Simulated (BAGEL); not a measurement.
# SiH2Se2 (SMILES [SiH2]1[Se][Se]1): HF/STO-3G (density fitting with qzvpp-jkfit)

What is the vertical singlet–triplet gap of SiH2Se2 at HF/STO-3G (density fitting with qzvpp-jkfit)? 

The calculation is run with BAGEL 1.2.2.

4 further runs of the same task are left out: 4 set aside as unsound or not needed.

### Step 1. The structure to begin with

SiH2Se2: 5 atoms, total charge 0, spin state singlet. As SMILES, `[SiH2]1[Se][Se]1`. The shape is that of a PBE0-D4/def2-TZVP optimisation.

Bond lengths: Si1–Se2 2.240 Å, Si1–Se3 2.240 Å, Se2–Se3 2.424 Å, Si1–H4 1.478 Å, Si1–H5 1.478 Å. Angles: Si1–Se2–Se3 57.2°, Se2–Si1–Se3 65.5°, Si1–Se3–Se2 57.3°, Se2–Si1–H4 117.6°, Se2–Si1–H5 117.6°, Se3–Si1–H4 117.6°, Se3–Si1–H5 117.7°, H4–Si1–H5 113.0°.

### Step 2. A single-point energy at HF/STO-3G (density fitting with qzvpp-jkfit)

File input.json:

```json
{ "bagel" : [

{
  "title" : "molecule",
  "basis" : "sto-3g",
  "df_basis" : "qzvpp-jkfit",
  "angstrom" : true,
  "geometry" : [
    { "atom" : "Si", "xyz" : [      -0.285700,       0.210100,      -0.219600 ] },
    { "atom" : "Se", "xyz" : [       0.766600,      -0.161600,       1.722700 ] },
    { "atom" : "Se", "xyz" : [       1.269100,      -1.400500,      -0.298800 ] },
    { "atom" : "H", "xyz" : [      -1.702600,      -0.198700,      -0.321300 ] },
    { "atom" : "H", "xyz" : [       0.002500,       1.477000,      -0.924400 ] }
  ]
},

{
  "title" : "hf"
},

{
  "title" : "print",
  "file" : "orbitals.molden",
  "orbitals" : true
}

]}
```

Command:

```console
BAGEL_NUM_THREADS=1 BAGEL input.json > input.out
```

Log:

```text
* using 1 threads per process

  ===============================================================
  ===============================================================

  *** Geometry ***

  { "atom" : "Si", "xyz" : [     -0.539895,      0.397031,     -0.414984 ] },
  { "atom" : "Se", "xyz" : [      1.448664,     -0.305380,      3.255431 ] },
  { "atom" : "Se", "xyz" : [      2.398251,     -2.646561,     -0.564650 ] },
  { "atom" : "H", "xyz" : [     -3.217448,     -0.375489,     -0.607169 ] },
  { "atom" : "H", "xyz" : [      0.004724,      2.791125,     -1.746863 ] },

  Number of auxiliary basis functions:      696

  Since a DF basis is specified, we compute 2- and 3-index integrals:
    o Being stored without compression. Storage requirement is 0.012 GB

  Number of basis functions:       47
  Number of electrons      :       84

    * METHOD: MOLECULE                             0.43

  *** RHF ***

  === Nuclear Repulsion ===
   509.9885070595

      * DIIS with orbital gradients will be used.

  === RHF iteration (sto-3g) ===
      0      -5033.85569294          0.00726464           0.11
      1      -5033.91754460          0.00187576           0.10
      2      -5033.92119260          0.00034532           0.10
      3      -5033.92144246          0.00008191           0.10
      4      -5033.92146318          0.00002525           0.10
      5      -5033.92146526          0.00000146           0.10
      6      -5033.92146527          0.00000022           0.10
      7      -5033.92146527          0.00000004           0.10
      8      -5033.92146527          0.00000001           0.10
    * SCF iteration converged.

    * Permanent dipole moment:
           (    0.913849,    -0.694872,     0.653068) a.u.

    * METHOD: HF                                   1.09

    * METHOD: PRINT                                0.01

  ===============================================================
```

Wall time 1.7 s (1 thread of Arm Neoverse V1, shared host); peak memory 0.12 GiB.

### Step 3. The triplet at the same level

File input.json:

```json
{ "bagel": [

{
  "title": "molecule",
  "basis": "sto-3g",
  "df_basis": "qzvpp-jkfit",
  "angstrom": "true",
  "geometry": [
    { "atom": "Si", "xyz": [   -0.285700,    0.210100,   -0.219600 ] },
    { "atom": "Se", "xyz": [    0.766600,   -0.161600,    1.722700 ] },
    { "atom": "Se", "xyz": [    1.269100,   -1.400500,   -0.298800 ] },
    { "atom": "H", "xyz": [   -1.702600,   -0.198700,   -0.321300 ] },
    { "atom": "H", "xyz": [    0.002500,    1.477000,   -0.924400 ] }
  ]
},
{ "title": "uhf", "nopen": 2 },
{ "title": "print", "file": "orbitals.molden", "orbitals": "true" }

]}
```

Command:

```console
BAGEL_NUM_THREADS=1 BAGEL input.json > input.out
```

Log:

```text
* using 1 threads per process

  ===============================================================
  ===============================================================

  *** Geometry ***

  { "atom" : "Si", "xyz" : [     -0.539895,      0.397031,     -0.414984 ] },
  { "atom" : "Se", "xyz" : [      1.448664,     -0.305380,      3.255431 ] },
  { "atom" : "Se", "xyz" : [      2.398251,     -2.646561,     -0.564650 ] },
  { "atom" : "H", "xyz" : [     -3.217448,     -0.375489,     -0.607169 ] },
  { "atom" : "H", "xyz" : [      0.004724,      2.791125,     -1.746863 ] },

  Number of auxiliary basis functions:      696

  Since a DF basis is specified, we compute 2- and 3-index integrals:
    o Being stored without compression. Storage requirement is 0.012 GB

  Number of basis functions:       47
  Number of electrons      :       84

    * METHOD: MOLECULE                             0.43

  *** Open-shell HF ***

  === Nuclear Repulsion ===
   509.9885070595

      * DIIS with orbital gradients will be used.

  === UHF iteration (sto-3g) ===
      0      -5033.75617235          0.01350564           0.20
      1      -5033.81599635          0.00354509           0.19
      2      -5033.81982050          0.00089923           0.19
      3      -5033.82027927          0.00029098           0.19
      4      -5033.82050490          0.00009400           0.19
      5      -5033.82058211          0.00001107           0.19
      6      -5033.82059164          0.00000731           0.19
      7      -5033.82059817          0.00000352           0.19
      8      -5033.82059882          0.00000079           0.19
      9      -5033.82059894          0.00000043           0.19
     10      -5033.82059897          0.00000033           0.19
     11      -5033.82059897          0.00000031           0.19
     12      -5033.82059898          0.00000032           0.19
     13      -5033.82059897          0.00000029           0.19
     14      -5033.82059897          0.00000025           0.19
     15      -5033.82059897          0.00000009           0.19
     16      -5033.82059897          0.00000002           0.19
     17      -5033.82059897          0.00000001           0.19
    * SCF iteration converged.

    * S^2 (UHF) is 2.0120

    * Permanent dipole moment:
           (    0.840366,    -0.638921,     0.600780) a.u.

    * METHOD: UHF                                  3.61

    * METHOD: PRINT                                0.01

  ===============================================================
```

Wall time 4.2 s (1 thread of Arm Neoverse V1, shared host); peak memory 0.12 GiB.

### Step 4. Summary of results

Level: HF/STO-3G (density fitting with qzvpp-jkfit).

```
                                        quantity           value
                           singlet: total energy  -5033.92147 Eh
                          singlet: dipole moment          3.36 D
                            singlet: HOMO energy        -6.19 eV
                            singlet: LUMO energy         5.23 eV
                          singlet: HOMO–LUMO gap        11.42 eV
                           triplet: total energy  -5033.82060 Eh
                          triplet: dipole moment          3.09 D
                                   triplet: ⟨S²⟩           2.012
vertical energy of the triplet above the singlet        2.745 eV
```

What this shows: At this shape the triplet lies 2.74 eV (63 kcal/mol) above the singlet. In a minimal basis such a difference can be off by several eV, whatever the method.
